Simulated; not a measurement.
**ZrSn3O8: the cell at several levels of theory**

Aim: relax ZrSn3O8, tetragonal host with PBE, r2SCAN and PBEsol and see how far the functionals disagree on the cell. This is a trial cell built on a prototype, not taken from a measured structure, and it needn't be the compound's ground state.

Code: an electronic-structure code. PAW datasets, plane waves, zero pressure. All values are calculated for a non-magnetic cell, which may be hypothetical.

### Step 1. Starting point

This is the cell as the run starts from it, not yet at rest; its lengths are not the crystal's.

The symmetry is Pmm2 (No. 25, orthorhombic); conventional cell a = 3.296 Å, b = 6.592 Å, c = 4.791 Å, 8.67 Å³ an atom. Around Sn lie 4 O at 1.90 Å; around O lie 2 Sn at 1.90 Å; around O lie 1 Sn at 1.90 Å and 1 Zr at 1.90 Å.

The structure in full:

```xyz
12
Lattice="3.2960 0.0000 0.0000 0.0000 6.5920 0.0000 0.0000 0.0000 4.7910" Properties=species:S:1:pos:R:3 pbc="T T T"
Sn    1.6480    1.6480    2.3955
Sn    0.0000    0.0000    0.0000
O     1.6480    0.0000    1.4507
O     0.0000    1.6480    0.9448
O     0.0000    1.6480    3.3403
O     1.6480    0.0000    3.8462
Sn    1.6480    4.9440    2.3955
Zr    0.0000    3.2960    0.0000
O     1.6480    3.2960    1.4507
O     0.0000    4.9440    0.9448
O     0.0000    4.9440    3.3403
O     1.6480    3.2960    3.8462
```

### Step 2. PBE: cell and atoms

Input file input.yaml:

```yaml
crystal:
  lattice:
    - [3.29601972, 0.0, 0.0]
    - [0.0, 6.59203945, 0.0]
    - [0.0, 0.0, 4.79102416]
  atoms:
    - { symbol: Sn, position: [0.5, 0.25, 0.5] }
    - { symbol: Sn, position: [0.0, 0.0, 0.0] }
    - { symbol: O, position: [0.5, 0.0, 0.30279212] }
    - { symbol: O, position: [0.0, 0.25, 0.19720788] }
    - { symbol: O, position: [0.0, 0.25, 0.69720788] }
    - { symbol: O, position: [0.5, 0.0, 0.80279212] }
    - { symbol: Sn, position: [0.5, 0.75, 0.5] }
    - { symbol: Zr, position: [0.0, 0.5, 0.0] }
    - { symbol: O, position: [0.5, 0.5, 0.30279212] }
    - { symbol: O, position: [0.0, 0.75, 0.19720788] }
    - { symbol: O, position: [0.0, 0.75, 0.69720788] }
    - { symbol: O, position: [0.5, 0.5, 0.80279212] }
kpoints:
  mp_grid: { grid: [8, 4, 6] }
hamiltonian:
  xc: pbe
scf:
  occupations: { method: fermi_dirac, width: 0.02 }
relax:
  f_tol: 0.005
  cell: {}
```

What it wrote:

```text
Engine: dft, x86_64-unknown-linux-gnu
Pseudopotentials: kind: paw
Pseudopotential: Sn, paw, valence charge 14, recommended cutoff 420 eV (normal), Sn.paw
Pseudopotential: O, paw, valence charge 6, recommended cutoff 420 eV (normal), O.paw
Pseudopotential: Zr, paw, valence charge 12, recommended cutoff 420 eV (normal), Zr.paw
Functional definition: PBE
  parameter kappa = 0.804
  parameter beta = 0.06672455060314922
  exchange = pbe_x(kappa = kappa, mu = beta*pi^2/3)
  correlation = pbe_c(beta = beta)
Crystal: 12 atoms, lattice volume = 104.097 Å³
Basis set: ecut = 420 eV, 2069 PW (Γ), exchange–correlation on 48×90×72 points (8 copies of the dense FFT grid, shifted against one another)
Bands: 63, of which v1, the nominal top of the filled ones, is band 51 counted from 1 (50 counted from 0)
Symmetry: 4 space group operations
Space group: Pmm2 (ITA 25), of the structure as read, at distance tolerance 4.7e-5 Å
k-points: 60 of 192 (time reversal used)
Non-local potential: Sn, projectors of the file, l = 0: 2, l = 1: 2, l = 2: 2, l = 3: 2
Non-local potential: O, projectors of the file, l = 0: 2, l = 1: 2, l = 2: 1
Non-local potential: Zr, projectors of the file, l = 0: 3, l = 1: 2, l = 2: 2, l = 3: 2
PAW form: soft (Blöchl's): semilocal exchange-correlation on the pseudo side does not see the compensation charge
PAW one-centre angular grid: Sn, 590 points (default); XC on 64 Gauss nodes
PAW one-centre angular grid: O, 110 points (default); XC on 64 Gauss nodes
PAW one-centre angular grid: Zr, 590 points (default); XC on 64 Gauss nodes
Initial density: superposition of atomic densities (neutral atoms: chi_scale 0, normalization atom), corrected by the library's trained network
Initial wavefunctions: pseudopotential atomic-orbital guess
Functional: x = pbe(κ = 0.804, μ = 0.2195149727645171), c = pbe(β = 0.06672455060314922)
SCF iter   1: F=—  HF=-26790.257491 eV  |F-HF|=—  |Δ(HF+E_count)|=         —  Δρ=6.38e-3  dr2=2.61e-2  ethr=1.77e-3  ⟨swp⟩=6.6  Hψ=16918  notcnv=0  defer=39
preconditioner: auto → Resta (q_TF=auto, 2.719 Å⁻¹)  ε∞=4.1  [insulator: Δε(μ)=3.798 eV  Ē_g=20.554 eV  σ=0.020 eV  W_gap=1.00  n_scr=38 (ndim 8)  ℏωp=36.4 eV  f_vac=0.010  D(μ)=0.00/eV (n_scr^D=0)  ε∞_Penn≈4.1]
SCF iter   2: F=—  HF=-26790.249670 eV  |F-HF|=—  |Δ(HF+E_count)|=   7.82e-3  Δρ=3.04e-3  dr2=5.69e-3  ethr=2.56e-5  ⟨swp⟩=2.8  Hψ=7448  notcnv=0  defer=390
SCF iter   3: F=—  HF=-26790.249156 eV  |F-HF|=—  |Δ(HF+E_count)|=   5.14e-4  Δρ=6.99e-4  dr2=3.56e-4  ethr=5.58e-6  ⟨swp⟩=2.0  Hψ=6063  notcnv=0  defer=390
SCF iter   4: F=—  HF=-26790.249118 eV  |F-HF|=—  |Δ(HF+E_count)|=   3.79e-5  Δρ=2.27e-4  dr2=3.50e-5  ethr=3.49e-7  ⟨swp⟩=2.6  Hψ=6487  notcnv=0  defer=390
SCF iter   5: F=—  HF=-26790.249131 eV  |F-HF|=—  |Δ(HF+E_count)|=   1.28e-5  Δρ=8.75e-5  dr2=5.51e-6  ethr=3.43e-8  ⟨swp⟩=2.0  Hψ=5380  notcnv=0  defer=390
SCF iter   6: F=—  HF=-26790.249131 eV  |F-HF|=—  |Δ(HF+E_count)|=   3.69e-7  Δρ=2.52e-5  dr2=4.91e-7  ethr=5.40e-9  ⟨swp⟩=2.0  Hψ=5133  notcnv=0  defer=390
SCF iter   7: F=-26790.249131 eV  HF=-26790.249131 eV  |F-HF|=6.46e-9  |Δ(HF+E_count)|=   1.33e-7  Δρ=8.48e-6  dr2=6.13e-8  ethr=9.80e-11  ⟨swp⟩=5.8  Hψ=14119  notcnv=0
SCF 1 converged in 7 iterations: F = -26790.249131 eV  dr2 = 6.13e-8
relax step   1: F+E_penalty+E_count = -26790.24913135 eV  Δ(F+E_penalty+E_count) = +0.000e0 eV  max|allowed force component| = 1.607e0 eV/Å  Δτ_max = 0.0000 Å  P = +108.122 GPa  Ω = 104.097 Å³  (7 SCF iters, dr2 threshold 1.00e-7 eV, accepted)
[... from here on, the SCF cycles and remarks between the steps are left out ...]
relax step   2: F+E_penalty+E_count = -26796.87046411 eV  Δ(F+E_penalty+E_count) = -6.621e0 eV  max|allowed force component| = 4.163e-1 eV/Å  Δτ_max = 0.0102 Å  P = +38.979 GPa  Ω = 119.496 Å³  energy of the carried Pulay correction = -1.103e-1 eV  (8 SCF iters, dr2 threshold 1.20e-6 eV, accepted)
relax step   3: F+E_penalty+E_count = -26798.41311700 eV  Δ(F+E_penalty+E_count) = -1.543e0 eV  max|allowed force component| = 2.463e-1 eV/Å  Δτ_max = 0.0141 Å  P = +9.520 GPa  Ω = 130.609 Å³  energy of the carried Pulay correction = -1.810e-1 eV  (8 SCF iters, dr2 threshold 1.20e-6 eV, accepted)
relax step   4: F+E_penalty+E_count = -26798.53954125 eV  Δ(F+E_penalty+E_count) = -1.264e-1 eV  max|allowed force component| = 2.072e-1 eV/Å  Δτ_max = 0.0202 Å  P = +0.736 GPa  Ω = 135.105 Å³  energy of the carried Pulay correction = -2.077e-1 eV  (8 SCF iters, dr2 threshold 1.20e-6 eV, accepted)
relax step   5: F+E_penalty+E_count = -26798.55340855 eV  Δ(F+E_penalty+E_count) = -1.387e-2 eV  max|allowed force component| = 2.658e-1 eV/Å  Δτ_max = 0.0270 Å  P = +0.906 GPa  Ω = 135.332 Å³  energy of the carried Pulay correction = -2.091e-1 eV  (6 SCF iters, dr2 threshold 1.20e-6 eV, accepted)
relax step   6: F+E_penalty+E_count = -26798.56244198 eV  Δ(F+E_penalty+E_count) = -9.033e-3 eV  max|allowed force component| = 2.003e-1 eV/Å  Δτ_max = 0.0111 Å  P = -1.112 GPa  Ω = 136.717 Å³  energy of the carried Pulay correction = -2.171e-1 eV  (7 SCF iters, dr2 threshold 1.20e-6 eV, accepted)
relax step   7: F+E_penalty+E_count = -26798.57798453 eV  Δ(F+E_penalty+E_count) = -1.554e-2 eV  max|allowed force component| = 7.444e-2 eV/Å  Δτ_max = 0.0288 Å  P = +0.009 GPa  Ω = 136.486 Å³  energy of the carried Pulay correction = -2.158e-1 eV  (6 SCF iters, dr2 threshold 1.20e-6 eV, accepted)
relax step   8: F+E_penalty+E_count = -26798.57598004 eV  Δ(F+E_penalty+E_count) = +2.004e-3 eV  max|allowed force component| = 1.512e-1 eV/Å  Δτ_max = 0.0171 Å  P = +0.005 GPa  Ω = 136.531 Å³  energy of the carried Pulay correction = -2.160e-1 eV  (7 SCF iters, dr2 threshold 3.46e-7 eV, rejected (line search))
relax step   9: F+E_penalty+E_count = -26798.57861357 eV  Δ(F+E_penalty+E_count) = -6.290e-4 eV  max|allowed force component| = 1.243e-2 eV/Å  Δτ_max = 0.0045 Å  P = -0.009 GPa  Ω = 136.504 Å³  energy of the carried Pulay correction = -2.159e-1 eV  (11 SCF iters, accepted)
relax step  10: F+E_penalty+E_count = -26798.57869728 eV  Δ(F+E_penalty+E_count) = -8.371e-5 eV  max|allowed force component| = 3.292e-3 eV/Å  Δτ_max = 0.0017 Å  P = +0.012 GPa  Ω = 136.502 Å³  energy of the carried Pulay correction = -2.159e-1 eV  (6 SCF iters, dr2 threshold 2.48e-8 eV, accepted)
relax step  11: F+E_penalty+E_count = -26799.33263983 eV  Δ(F+E_penalty+E_count) = -7.539e-1 eV  max|allowed force component| = 2.375e-2 eV/Å  Δτ_max = 0.0000 Å  P = +6.320 GPa  Ω = 136.502 Å³  stress off target by 7.42e0 GPa  SCF on the basis re-selected at this cell (its energy is not comparable with the rows above)  (10 SCF iters)
relax step  12: F+E_penalty+E_count = -26799.41464690 eV  Δ(F+E_penalty+E_count) = -8.201e-2 eV  max|allowed force component| = 1.021e-1 eV/Å  Δτ_max = 0.0389 Å  P = -0.058 GPa  Ω = 141.990 Å³  energy of the carried Pulay correction = -3.282e-2 eV  (8 SCF iters, dr2 threshold 1.20e-6 eV, accepted)
relax step  13: F+E_penalty+E_count = -26799.41158556 eV  Δ(F+E_penalty+E_count) = +3.061e-3 eV  max|allowed force component| = 1.916e-1 eV/Å  Δτ_max = 0.0328 Å  P = +0.239 GPa  Ω = 142.442 Å³  energy of the carried Pulay correction = -3.589e-2 eV  (6 SCF iters, dr2 threshold 1.20e-6 eV, accepted)
relax step  14: F+E_penalty+E_count = -26799.41638481 eV  Δ(F+E_penalty+E_count) = -4.799e-3 eV  max|allowed force component| = 1.899e-2 eV/Å  Δτ_max = 0.0184 Å  P = -0.029 GPa  Ω = 142.495 Å³  energy of the carried Pulay correction = -3.626e-2 eV  (6 SCF iters, dr2 threshold 1.20e-6 eV, accepted)
relax step  15: F+E_penalty+E_count = -26799.41686234 eV  Δ(F+E_penalty+E_count) = -4.775e-4 eV  max|allowed force component| = 3.297e-3 eV/Å  Δτ_max = 0.0018 Å  P = -0.009 GPa  Ω = 142.437 Å³  energy of the carried Pulay correction = -3.585e-2 eV  (7 SCF iters, dr2 threshold 2.25e-8 eV, accepted)
relax step  16: F+E_penalty+E_count = -26799.45634599 eV  Δ(F+E_penalty+E_count) = -3.948e-2 eV  max|allowed force component| = 6.314e-3 eV/Å  Δτ_max = 0.0000 Å  P = +0.053 GPa  Ω = 142.437 Å³  stress off target by 2.51e-1 GPa  SCF on the basis re-selected at this cell (its energy is not comparable with the rows above)  (8 SCF iters)
relax step  17: F+E_penalty+E_count = -26799.45593838 eV  Δ(F+E_penalty+E_count) = +4.076e-4 eV  max|allowed force component| = 8.799e-3 eV/Å  Δτ_max = 0.0055 Å  P = -0.011 GPa  Ω = 142.625 Å³  energy of the carried Pulay correction = -9.283e-4 eV  (7 SCF iters, dr2 threshold 1.57e-7 eV, accepted)
relax step  18: F+E_penalty+E_count = -26799.45594364 eV  Δ(F+E_penalty+E_count) = -5.263e-6 eV  max|allowed force component| = 1.532e-3 eV/Å  Δτ_max = 0.0018 Å  P = +0.010 GPa  Ω = 142.627 Å³  energy of the carried Pulay correction = -9.465e-4 eV  (7 SCF iters, dr2 threshold 4.84e-9 eV, accepted)
relax step  19: F+E_penalty+E_count = -26799.45671870 eV  Δ(F+E_penalty+E_count) = -7.751e-4 eV  max|allowed force component| = 1.831e-3 eV/Å  Δτ_max = 0.0000 Å  P = +0.014 GPa  Ω = 142.627 Å³  stress off target by 3.64e-2 GPa  SCF on the basis re-selected at this cell (its energy is not comparable with the rows above)  (5 SCF iters)
basis re-selected at this cell: Δ(F+E_penalty+E_count) = -7.751e-4 eV, ΔP = +0.004 GPa vs the last step (what re-selecting the basis moved, of the pressure what is left beyond the Pulay correction that the steps carried, after the strain that the cell walked since its last selection, with what the two solves' SCF thresholds leave and, on support functions, any second-order correction that the steps lacked; it is no measure of the basis error at this ecutwfc). This SCF's stress stands 3.64e-2 GPa from its target on what of the cell is left free (relax.cell.stress_tol is 5.00e-2 GPa) and its largest allowed force component is 1.83e-3 eV/Å (relax.f_tol is 5.00e-3 eV/Å): within both
SCF converged after 5 iterations
Free energy (F): -26799.456719 eV
Harris-Foulkes:  -26799.456719 eV  (|F-HF|=2.33e-10)
Internal energy: -26799.456719 eV  (E = F + TS)
E sigma→0 (E₀):  -26799.456719 eV
Fermi energy:    10.526210 eV
--- Per-component energies (eV) ---
  E_band       = -241.866440
  E_kinetic    = 2301.802949
  E_local      = -5188.272793  (includes V_loc(G=0)·N_el)
  E_nonlocal   = 371.491667
  E_hartree    = 2488.547013
  E_xc         = -1892.412902
  E_vxc        = -1225.835475  (∫ρ·V_xc dr)
  E_paw        = -16657.279273  (= ΣΔE_a)
  E_vpaw       = -1478.166376  (= ΣTr[D̂ρ^β])
  E_aug_tail   = 0.019548  (compensation charges beyond the density's cutoff)
  E_ewald      = -8223.352927
  E_smearing   = -0.000000  (= −TS)
  E_closure    = 0.000000  (closes the sum)
  Σ components = -26799.456719   (vs F -26799.456719, Δ=0.00e0)
--- Forces (eV/Å), atoms counted from 1 ---
  atom   1  Sn     0.00000000    -0.00072174    -0.00037809
  atom   2  Sn    -0.00000000    -0.00000000     0.00135194
  atom   3  O     -0.00000000     0.00000000    -0.00053853
  atom   4  O      0.00000000     0.00183119    -0.00026789
  atom   5  O     -0.00000000     0.00031062     0.00031527
  atom   6  O     -0.00000000    -0.00000000     0.00033338
  atom   7  Sn     0.00000000     0.00072174    -0.00037809
  atom   8  Zr    -0.00000000    -0.00000000     0.00026819
  atom   9  O     -0.00000000    -0.00000000     0.00049247
  atom  10  O     -0.00000000    -0.00183119    -0.00026789
  atom  11  O      0.00000000    -0.00031062     0.00031527
  atom  12  O      0.00000000     0.00000000    -0.00124498
  max |Σ_I F_I| component: 1.04e-6 eV/Å
--- Stress (GPa, compression-positive) ---
       -0.011392       0.000000       0.000000
        0.000000       0.036411       0.000000
        0.000000       0.000000       0.016972
  P = ⅓ Tr σ = 0.0140 GPa (0.140 kbar)
--- Band table (eV; the first three rows and the last of 60) ---
  k-point 0: bands = ["-37.5182", "-15.7552", "-15.7156", "-15.5129", "-10.8961", "-10.6512", "-10.6510", "-10.6152", "-10.4265", "-10.3683", "-10.3474", "-10.3321", "-10.3205", "-10.2666", "-10.2441", "-10.2422", "-10.1736", "-10.1492", "-10.0797", "-8.6227", "-7.2316", "-6.9632", "-6.6092", "-6.3188", "-6.2788", "-5.9560", "-5.5533", "3.3572", "3.5231", "4.9525", "5.2984", "5.7192", "5.7464", "6.5597", "6.5697", "6.6935", "6.9757", "7.2715", "7.4464", "8.2728", "8.3657", "8.4169", "8.4385", "8.4441", "8.7777", "8.9130", "9.1561", "9.1691", "9.3983", "9.5191", "9.7253", "11.2569", "13.2767", "13.8950", "14.7139", "15.4751", "16.2987", "16.9978", "17.0197", "17.5350", "18.3018", "18.5868", "19.0912"]
[... 3 lines left out ...]
--- Relaxed structure (16 steps of the walk, 15 accepted, 3 SCFs on fresh bases) ---
  F+E_penalty+E_count = -26799.45671870 eV   max|allowed force component| = 1.831e-3 eV/Å   (the final SCF, on the basis selected at the relaxed cell)
  cell:  # Å, volume = 142.6271 Å³
    - [3.537769207446946, 0.0, 0.0]
    - [0.0, 7.346426371037042, 0.0]
    - [0.0, 0.0, 5.487778178283686]
  atoms:
    - { symbol: Sn, position: [0.5, 0.25167145176858263, 0.4921237122116879] }
    - { symbol: Sn, position: [1.2173331447200022e-36, -4.111785816472568e-21, 0.013914079810682886] }
    - { symbol: O, position: [0.5, -4.111785816472568e-21, 0.3264005126069772] }
    - { symbol: O, position: [-6.086665723600011e-36, 0.24874545000805381, 0.1787265567665684] }
    - { symbol: O, position: [1.2173331447200022e-36, 0.2598741438756686, 0.678925775504681] }
    - { symbol: O, position: [0.5, -4.111785816472568e-21, 0.8258431610064876] }
    - { symbol: Sn, position: [0.5, 0.7483285482314176, 0.4921237122116879] }
    - { symbol: Zr, position: [1.2173331447200022e-36, 0.5000000000000001, -0.0027871315074035163] }
    - { symbol: O, position: [0.5, 0.5000000000000001, 0.31430979176711554] }
    - { symbol: O, position: [-6.086665723600011e-36, 0.7512545499919464, 0.1787265567665684] }
    - { symbol: O, position: [1.2173331447200022e-36, 0.7401258561243317, 0.678925775504681] }
    - { symbol: O, position: [0.5, 0.5000000000000001, 0.8227674973502662] }
```

It took 53 s on 1 × NVIDIA H100 80GB HBM3 with 2 threads of AMD EPYC 7R13 (Zen 3), shared host; peak host memory 1.1 GiB.

Step by step:

| step | energy change (meV/atom) | largest force (eV/Å) | pressure (GPa) | volume (Å³/atom) |
| --- | --- | --- | --- | --- |
| 1 | 0.0 | 1.6067 | 108.12 | 8.675 |
| 2 | -551.8 | 0.4163 | 38.98 | 9.958 |
| 3 | -680.3 | 0.2463 | 9.52 | 10.884 |
| 4 | -690.9 | 0.2072 | 0.74 | 11.259 |
| 5 | -692.0 | 0.2658 | 0.91 | 11.278 |
| 6 | -692.8 | 0.2003 | -1.11 | 11.393 |
| 7 | -694.1 | 0.0744 | 0.01 | 11.374 |
| 8* | -693.9 | 0.1512 | 0.01 | 11.378 |
| 9 | -694.1 | 0.0124 | -0.01 | 11.375 |
| 10 | -694.1 | 0.0033 | 0.01 | 11.375 |
| 11 | -757.0 | 0.0238 | 6.32 | 11.375 |
| 12 | -763.8 | 0.1021 | -0.06 | 11.833 |
| 13 | -763.5 | 0.1916 | 0.24 | 11.870 |
| 14 | -763.9 | 0.0190 | -0.03 | 11.875 |
| 15 | -764.0 | 0.0033 | -0.01 | 11.870 |
| 16 | -767.3 | 0.0063 | 0.05 | 11.870 |
| 17 | -767.2 | 0.0088 | -0.01 | 11.885 |
| 18 | -767.2 | 0.0015 | 0.01 | 11.886 |
| 19 | -767.3 | 0.0018 | 0.01 | 11.886 |

A star marks a trial step that the optimiser took back.

Steps 11, 16, 19 solve the same cell on a plane-wave basis chosen anew, so the energy can jump there without a move.

The table lists every geometry solved, with passes on a fresh basis, whose energies don't compare exactly with the rows above.

|  | before | after | change |
| --- | --- | --- | --- |
| a (Å) | 3.296 | 3.538 | +7.33 % |
| b (Å) | 6.592 | 7.346 | +11.44 % |
| c (Å) | 4.791 | 5.488 | +14.54 % |
| volume (Å³/atom) | 8.675 | 11.886 | +37.01 % |
| shortest distance (Å) | 1.900 | 2.011 | +5.88 % |
| space group | Pmm2 | Pmm2 | same |

(Continued in part 2 of 3.)
